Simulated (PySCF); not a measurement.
# C₇H₁₀: a tour of settings, part 2 of 2

PySCF 2.14.0. Atoms count from 0.

## 5. Indirect couplings: wB97X-D/def2-SVPD in methanol

What the job is given:

```
{"job": {"kind": "j", "xc": "wB97X-D", "basis": "def2-SVPD", "solvent": "methanol", "scf": {"guess": "huckel"}}, "charge": 0, "multiplicity": 1}
C     -1.656884     1.294171    -0.894166
C     -0.878683     0.534723    -0.138039
C     -1.419999    -0.321716     0.965653
C      0.604421     0.479564    -0.347590
C      1.470557     0.205897     0.859369
C      1.948847    -0.939486     0.387133
C      1.168230    -0.873149    -0.894474
H     -2.724952     1.326370    -0.758284
H     -1.259195     1.915183    -1.679402
H     -1.096116     0.066622     1.931164
H     -1.043542    -1.339701     0.881492
H     -2.506620    -0.341753     0.945811
H      0.931138     1.336605    -0.940751
H      1.620100     0.771808     1.761022
H      2.650100    -1.669855     0.749242
H      0.422206    -1.653187    -1.036153
H      1.763392    -0.780066    -1.801936
```

Method: wB97X-D/def2-SVPD indirect spin-spin coupling, non-relativistic, IEF-PCM methanol.

The program printed:

```text
final grid: 132176 points
cycle   1  E = -271.5178461574  dE = -2.345e+00  |g| = 1.855e+00  |ddm| = 1.139e+01
cycle   2  E = -271.7674208325  dE = -2.496e-01  |g| = 1.556e+00  |ddm| = 9.011e+00
cycle   3  E = -272.3995259528  dE = -6.321e-01  |g| = 1.960e-01  |ddm| = 4.297e+00
cycle   4  E = -272.4073121797  dE = -7.786e-03  |g| = 8.714e-02  |ddm| = 8.002e-01
cycle   5  E = -272.4091681154  dE = -1.856e-03  |g| = 1.162e-02  |ddm| = 2.372e-01
cycle   6  E = -272.4092050379  dE = -3.692e-05  |g| = 4.827e-03  |ddm| = 6.327e-02
cycle   7  E = -272.4092123037  dE = -7.266e-06  |g| = 9.512e-04  |ddm| = 2.400e-02
cycle   8  E = -272.4092127180  dE = -4.143e-07  |g| = 3.815e-04  |ddm| = 9.345e-03
cycle   9  E = -272.4092127894  dE = -7.141e-08  |g| = 1.644e-04  |ddm| = 3.635e-03
cycle  10  E = -272.4092127999  dE = -1.052e-08  |g| = 3.038e-05  |ddm| = 1.176e-03
cycle  11  E = -272.4092128007  dE = -7.539e-10  |g| = 1.150e-05  |ddm| = 3.784e-04
converged SCF energy = -272.4092128007

Indirect spin-spin couplings (Hz)
  i      j    bonds     total        FC       PSO       DSO        SD
  0 C    1 C    1    170.370   178.811    -8.635     0.194         -
  0 C    2 C    2      3.326     3.619    -0.250    -0.043         -
  0 C    3 C    2      2.246     2.464    -0.213    -0.006         -
  0 C    4 C    3      7.563     7.613     0.014    -0.064         -
  0 C    5 C    4     -0.817    -0.839     0.102    -0.080         -
  0 C    6 C    3      7.065     7.128    -0.027    -0.036         -
  0 C    7 H    1    181.982   180.972     0.319     0.691         -
  0 C    8 H    1    180.958   179.948     0.309     0.701         -
  0 C    9 H    3      7.660     7.862     0.148    -0.350         -
  0 C   10 H    3      8.836     9.048     0.206    -0.418         -
  0 C   11 H    3      6.099     6.374    -0.298     0.022         -
  0 C   12 H    3      6.483     6.692    -0.295     0.086         -
  0 C   13 H    4     -0.183    -0.116     0.169    -0.235         -
  0 C   14 H    5      0.487     0.562     0.246    -0.322         -
  0 C   15 H    4     -0.410    -0.396     0.072    -0.086         -
  0 C   16 H    4     -0.156    -0.066     0.086    -0.176         -
  1 C    2 C    1     89.333    90.196    -1.099     0.236         -
  1 C    3 C    1     95.700    96.539    -1.139     0.299         -
  1 C    4 C    2    -10.017    -9.895    -0.162     0.040         -
  1 C    5 C    3      8.744     8.722     0.060    -0.039         -
  1 C    6 C    2     -9.210    -9.105    -0.146     0.042         -
  1 C    7 H    2     -6.376    -4.475    -1.488    -0.414         -
  1 C    8 H    2     -5.894    -3.976    -1.511    -0.407         -
  1 C    9 H    2    -12.352   -12.343    -0.000    -0.009         -
  1 C   10 H    2    -11.536   -11.476    -0.055    -0.006         -
  1 C   11 H    2     -6.279    -5.902    -0.289    -0.088         -
  1 C   12 H    2     -7.178    -6.835    -0.355     0.011         -
  1 C   13 H    3      0.648     0.672     0.039    -0.063         -
  1 C   14 H    4     -0.759    -0.642     0.205    -0.322         -
  1 C   15 H    3      3.148     3.003    -0.121     0.267         -
  1 C   16 H    3      1.296     1.380     0.156    -0.240         -
  2 C    3 C    2      4.543     4.631    -0.112     0.024         -
  2 C    4 C    3      3.834     3.815    -0.027     0.045         -
  2 C    6 C    3      1.595     1.583     0.007     0.005         -
  2 C    7 H    3      7.524     7.635    -0.100    -0.011         -
  2 C    8 H    3     11.144    11.378     0.265    -0.499         -
  2 C    9 H    1    145.775   144.054     0.967     0.754         -
  2 C   10 H    1    146.613   144.894     0.942     0.778         -
  2 C   11 H    1    148.606   146.937     0.951     0.718         -
  2 C   12 H    3      5.158     5.308     0.274    -0.424         -
  2 C   13 H    4      0.183     0.169     0.025    -0.012         -
  2 C   15 H    4      0.183     0.126    -0.122     0.179         -
  3 C    4 C    1     73.176    73.396    -0.479     0.258         -
  3 C    5 C    2    -19.330   -19.123    -0.243     0.036         -
  3 C    6 C    1     57.642    56.220     1.171     0.250         -
  3 C    7 H    3     11.903    12.103     0.215    -0.416         -
  3 C    8 H    3      8.276     8.339    -0.193     0.130         -
  3 C    9 H    3      2.120     2.127    -0.031     0.025         -
  3 C   10 H    3      2.742     2.734    -0.115     0.123         -
  3 C   11 H    3      7.700     7.836     0.241    -0.376         -
  3 C   12 H    1    165.121   163.575     0.372     1.173         -
  3 C   13 H    2      4.018     4.192     0.142    -0.316         -
  3 C   14 H    3     13.930    14.217     0.281    -0.568         -
  3 C   15 H    2     -6.602    -6.930     0.397    -0.069         -
  3 C   16 H    2     -6.144    -6.368     0.311    -0.087         -
  4 C    5 C    1    151.505   160.856    -9.547     0.196         -
  4 C    6 C    2    -20.204   -20.006    -0.218     0.020         -
  4 C    7 H    4     -0.584    -0.485     0.190    -0.289         -
  4 C    8 H    4     -1.171    -1.084     0.113    -0.201         -
  4 C    9 H    4     -0.707    -0.886    -0.168     0.347         -
  4 C   10 H    4     -0.496    -0.632    -0.038     0.174         -
  4 C   11 H    4      0.697     0.738     0.240    -0.281         -
  4 C   12 H    2    -10.839   -10.930     0.195    -0.104         -
  4 C   13 H    1    202.887   202.571    -0.587     0.903         -
  4 C   14 H    2     -0.460     1.292    -1.123    -0.629         -
  4 C   15 H    3     10.078    10.404     0.093    -0.419         -
  4 C   16 H    3     10.606    10.935     0.103    -0.432         -
  5 C    6 C    1     73.567    73.878    -0.527     0.216         -
  5 C    7 H    5      0.310     0.385     0.231    -0.306         -
  5 C    9 H    5      0.495     0.444     0.100    -0.048         -
  5 C   10 H    5      0.521     0.395    -0.103     0.229         -
  5 C   11 H    5      0.245     0.309     0.221    -0.285         -
  5 C   12 H    3      9.756    10.061     0.080    -0.385         -
  5 C   13 H    2     -0.944     0.802    -1.118    -0.628         -
  5 C   14 H    1    201.004   200.717    -0.548     0.835         -
  5 C   15 H    2    -11.149   -11.208     0.245    -0.186         -
  5 C   16 H    2    -11.543   -11.605     0.270    -0.208         -
  6 C    7 H    4     -2.490    -2.411     0.181    -0.260         -
  6 C    8 H    4     -2.333    -2.307     0.047    -0.073         -
  6 C    9 H    4     -1.972    -1.920     0.133    -0.184         -
  6 C   10 H    4     -1.076    -1.159    -0.201     0.285         -
  6 C   11 H    4     -0.364    -0.304     0.180    -0.240         -
  6 C   12 H    2     -7.442    -7.658     0.306    -0.090         -
  6 C   13 H    3     13.711    14.002     0.324    -0.615         -
  6 C   14 H    2      4.101     4.338     0.188    -0.425         -
  6 C   15 H    1    163.367   161.935     0.496     0.935         -
  6 C   16 H    1    165.499   164.066     0.545     0.887         -
  7 H    8 H    2     -3.413    -2.718     2.645    -3.340         -
  7 H    9 H    4     -2.610    -2.320     0.692    -0.982         -
  7 H   10 H    4     -2.005    -1.623     0.915    -1.298         -
  7 H   11 H    4      0.172    -0.234    -1.144     1.549         -
  7 H   12 H    4     -0.570    -0.044     1.044    -1.570         -
  7 H   13 H    5     -0.356    -0.083     0.702    -0.974         -
  7 H   16 H    5     -0.328    -0.013     0.773    -1.088         -
  8 H    9 H    4     -2.811    -2.295     1.165    -1.680         -
  8 H   10 H    4     -1.809    -1.279     1.214    -1.745         -
  8 H   11 H    4     -0.376     0.199     1.118    -1.693         -
  8 H   13 H    5     -0.272    -0.052     0.597    -0.816         -
  8 H   14 H    6     -0.221     0.084     0.788    -1.093         -
  9 H   10 H    2    -15.082   -14.734     1.816    -2.165         -
  9 H   11 H    2    -12.223   -11.769     2.010    -2.464         -
  9 H   12 H    4     -0.886    -0.510     0.921    -1.297         -
  9 H   13 H    5      0.561     0.199    -0.898     1.260         -
  9 H   14 H    6     -0.292    -0.117     0.434    -0.610         -
  9 H   15 H    5      0.269     0.445     0.528    -0.704         -
  9 H   16 H    5      0.208     0.597     1.070    -1.459         -
 10 H   11 H    2    -11.615   -11.150     1.978    -2.443         -
 10 H   12 H    4     -0.856    -0.352     1.232    -1.736         -
 10 H   13 H    5     -0.179    -0.046     0.367    -0.499         -
 10 H   15 H    5      0.584    -0.053    -1.826     2.463         -
 10 H   16 H    5     -0.181     0.085     0.706    -0.972         -
 11 H   12 H    4      0.164     0.660     1.244    -1.740         -
 11 H   13 H    5     -0.225     0.049     0.818    -1.092         -
 11 H   14 H    6     -0.364    -0.062     0.817    -1.119         -
 11 H   16 H    5     -0.256     0.092     0.958    -1.306         -
 12 H   13 H    3      0.974     1.293     0.857    -1.177         -
 12 H   14 H    4     -1.743    -1.082     1.381    -2.041         -
 12 H   15 H    3      0.793     1.382     1.530    -2.119         -
 12 H   16 H    3      3.084     2.875    -0.175     0.383         -
 13 H   14 H    3      2.267     2.934     0.966    -1.632         -
 13 H   15 H    4     -1.994    -1.311     1.471    -2.153         -
 13 H   16 H    4     -2.102    -1.420     1.460    -2.142         -
 14 H   15 H    3      1.040     1.405     0.958    -1.323         -
 14 H   16 H    3      1.055     1.423     0.993    -1.361         -
 15 H   16 H    2    -13.383   -12.973     1.850    -2.260         -
```

It took 56 s on 1 thread of Arm Neoverse V1, shared host; peak memory 1.2 GiB.

This basis has no tight s functions, so the Fermi-contact terms are rough.

A choice of the couplings up to four bonds, sorted by the number of bonds, with means over like pairs; isotopes 13C, 1H:

```
   pair  bonds  J (Hz)  Fermi contact (Hz)  dihedral (°)
 C4–H13      1   202.9               202.6             –
 C5–H14      1   201.0               200.7             –
  C0–H7      1   182.0               181.0             –
  C0–H8      1   181.0               179.9             –
  C0–C1      1   170.4               178.8             –
 C6–H16      1   165.5               164.1             –
 C3–H12      1   165.1               163.6             –
 C6–H15      1   163.4               161.9             –
  C4–C5      1   151.5               160.9             –
  C4–C6      2   -20.2               -20.0             –
  C3–C5      2   -19.3               -19.1             –
H15–H16      2   -13.4               -13.0             –
 H9–H10      2   -13.0               -12.6             –
 C5–H16      2   -11.5               -11.6             –
 C5–H15      2   -11.1               -11.2             –
 C4–H12      2   -10.8               -10.9             –
  C1–H9      2   -10.1                -9.9             –
  C1–C4      2   -10.0                -9.9             –
 C3–H14      3    13.9                14.2             –
 C6–H13      3    13.7                14.0             –
  C3–H7      3    11.9                12.1           179
  C2–H8      3    11.1                11.4           179
 C4–H16      3    10.6                10.9             –
 C4–H15      3    10.1                10.4             –
 C5–H12      3     9.8                10.1             –
  C1–C5      3     8.7                 8.7             –
  C3–H8      3     8.3                 8.3            -1
  C6–H7      4    -2.5                -2.4             –
  C6–H8      4    -2.3                -2.3             –
H13–H16      4    -2.1                -1.4             –
H13–H15      4    -2.0                -1.3             –
H12–H14      4    -1.7                -1.1             –
  H8–H9      4    -1.7                -1.1             –
  H7–H9      4    -1.5                -1.4             –
  C4–H8      4    -1.2                -1.1             –
  C6–H9      4    -1.1                -1.1             –
```

Means hide unlike values in this fixed geometry: C1–H9 from -12.4 to -6.3 Hz. They hold only if the pairs exchange fast.

The spin-dipole term was not solved, so all couplings lack that part.

Shifts (PW91/pcSseg-1, unscaled) and these couplings together give the proton spectrum at 400 MHz below.

1H NMR δ 6.39 (qd, J = 2.1, 1.0 Hz, 1H), 6.35 (tt, J = 2.0, 1.0 Hz, 1H), 5.05 (m, 1H), 5.04 (m, 1H), 3.66 (ddd, J = 3.1, 1.7, 1.0 Hz, 1H), 2.94 (m, 1H), 2.32 (ddd, J = 13.4, 2.0, 1.0 Hz, 1H), 1.78 (t, J = 1.6 Hz, 3H).

## 6. Shielding tensors: HCTH407/MINI in chloroform

Same as in step 5 but for these lines:

```diff
@@ -1,2 +1,2 @@
-{"job": {"kind": "j", "xc": "wB97X-D", "basis": "def2-SVPD", "solvent": "methanol", "scf": {"guess": "huckel"}}, "charge": 0, "multiplicity": 1}
+{"job": {"kind": "nmr", "xc": "HCTH407", "basis": "MINI", "solvent": "chloroform", "pop": true}, "charge": 0, "multiplicity": 1}
 C     -1.656884     1.294171    -0.894166
```

Level: GIAO HCTH407/MINI NMR shielding, non-relativistic, IEF-PCM chloroform.

The program printed:

```text
coarse grid: 13808 points
cycle   1  E = -270.3593021378  dE =  9.558e-01  |g| = 1.963e-01  |ddm| = 6.362e+00
cycle   2  E = -270.3544711318  dE =  4.831e-03  |g| = 2.336e-01  |ddm| = 7.705e-01
cycle   3  E = -270.3715595849  dE = -1.709e-02  |g| = 7.434e-02  |ddm| = 4.564e-01
cycle   4  E = -270.3734542656  dE = -1.895e-03  |g| = 1.040e-02  |ddm| = 1.297e-01
cycle   5  E = -270.3734846030  dE = -3.034e-05  |g| = 4.546e-03  |ddm| = 2.288e-02
cycle   6  E = -270.3734898062  dE = -5.203e-06  |g| = 2.338e-03  |ddm| = 9.935e-03
final grid: 132176 points
cycle   7  E = -270.4132113278  dE = -6.773e-06  |g| = 7.297e-03  |ddm| = 2.830e-02
cycle   8  E = -270.4131666399  dE =  4.469e-05  |g| = 1.353e-02  |ddm| = 3.413e-02
cycle   9  E = -270.4132283798  dE = -6.174e-05  |g| = 2.639e-03  |ddm| = 2.381e-02
cycle  10  E = -270.4132308481  dE = -2.468e-06  |g| = 2.280e-04  |ddm| = 4.577e-03
cycle  11  E = -270.4132308633  dE = -1.524e-08  |g| = 7.117e-05  |ddm| = 4.322e-04
cycle  12  E = -270.4132308650  dE = -1.659e-09  |g| = 1.936e-05  |ddm| = 1.396e-04
cycle  13  E = -270.4132308651  dE = -1.361e-10  |g| = 1.239e-06  |ddm| = 3.474e-05
converged SCF energy = -270.4132308651

GIAO shielding tensors (ppm)
atom      isotropic    diamagn.    paramagn.     s11        s22        s33       span
  0 C      113.220     247.387    -134.167     48.072    112.485    179.102    131.030
  1 C      110.322     235.336    -125.014     28.897    103.438    198.632    169.734
  2 C      190.498     238.168     -47.670    180.392    188.140    202.962     22.570
  3 C      174.300     227.137     -52.837    162.185    173.930    186.785     24.600
  4 C       99.375     246.586    -147.210     28.097     90.211    179.818    151.721
  5 C      102.684     252.398    -149.714     27.115     97.514    183.424    156.309
  6 C      178.546     237.786     -59.240    170.064    176.166    189.409     19.345
  7 H       25.019      28.682      -3.663     22.011     22.810     30.236      8.224
  8 H       24.959      27.621      -2.662     21.736     22.756     30.384      8.648
  9 H       29.140      24.889       4.251     23.696     27.742     35.982     12.287
 10 H       29.052      23.376       5.676     23.113     30.009     34.035     10.922
 11 H       28.842      28.460       0.382     23.296     27.103     36.128     12.832
 12 H       26.875      27.260      -0.385     21.415     26.485     32.725     11.310
 13 H       24.103      26.972      -2.868     21.409     23.447     27.454      6.045
 14 H       24.025      29.187      -5.161     21.232     22.576     28.267      7.035
 15 H       28.234      23.924       4.310     23.400     27.725     33.576     10.176
 16 H       27.540      28.609      -1.068     22.715     24.797     35.110     12.396
```

Wall time 5.6 s (1 thread of Arm Neoverse V1, shared host).

Key values: σ C4 99.4, C5 102.7, C1 110.3, C0 113.2, H14 24.03, H13 24.10 ppm.

## 7. Comparing the runs: NMR shifts

Isotropic shieldings (ppm) of some atoms, chosen among heavy atoms and hydrogens apart, with basis size and wall time:

```
                       run     C1    C4     C5     C0     C3     H7     H8  functions   time
             PW91/pcSseg-1   26.2  32.6   37.7   67.1  125.6  26.61  26.61        169   26 s
HCTH407/MINI in chloroform  110.3  99.4  102.7  113.2  174.3  25.02  24.96         45  5.6 s
```

## 8. Results

The summary covers parts 1 to 2.

| quantity | value |
| --- | --- |
| 13C shifts against TMS (PW91/pcSseg-1) | 155.3, 148.9, 143.8, 114.4, 55.9, 41.5, 22.2 ppm |
| 1H shifts against TMS (PW91/pcSseg-1, means over atoms taken as alike) | 6.39, 6.35, 5.05, 5.04, 3.66, 2.94, 2.32, 1.78 ppm |
| lowest singlet (BHandHLYP/6-31++G**) | 6.28 eV (197 nm), f = 0.027 |
| brightest single state of those computed | state 3, 6.79 eV, f = 0.046 |
| lowest triplet | 4.24 eV |
| largest coupling of the table (wB97X-D/def2-SVPD) | 1J(C,H) C4–H13, 202.9 Hz |
| range of the shielding of C1 | 26.2 to 110.3 ppm |
| property runs in this session | 5, of which 1 failed and 1 gave unsound results |

What this shows: Single values in the summary come from the first sound run of each kind (PW91/pcSseg-1; BHandHLYP/6-31++G**; wB97X-D/def2-SVPD), which need not be the best level. At PW91/pcSseg-1: The widest tensor belongs to C1: span 243 ppm, with a paramagnetic part of -232 ppm. The lowest singlet, at 6.28 eV, is HOMO→LUMO 0.75, HOMO→LUMO+1 0.17 and is weak; of the 3 states computed, the strongest absorption comes from state 3 at 6.79 eV (the last computed, so partners may be missing). The lowest triplet lies 2.04 eV below the lowest singlet. In the run at wB97X-D/def2-SVPD, the largest coupling of the table is C4–H13, 202.9 Hz, of which the Fermi-contact term gives 202.6 Hz. Couplings across rotatable bonds belong to this one conformer; where others are populated, the observed values are averages. Across the 2 runs the shielding of C1 moves most, between 26.2 (PW91/pcSseg-1) and 110.3 ppm (HCTH407/MINI in chloroform). A minimal basis is unusable for shieldings, so that end is no result. Couplings from bases without tight functions are rough.
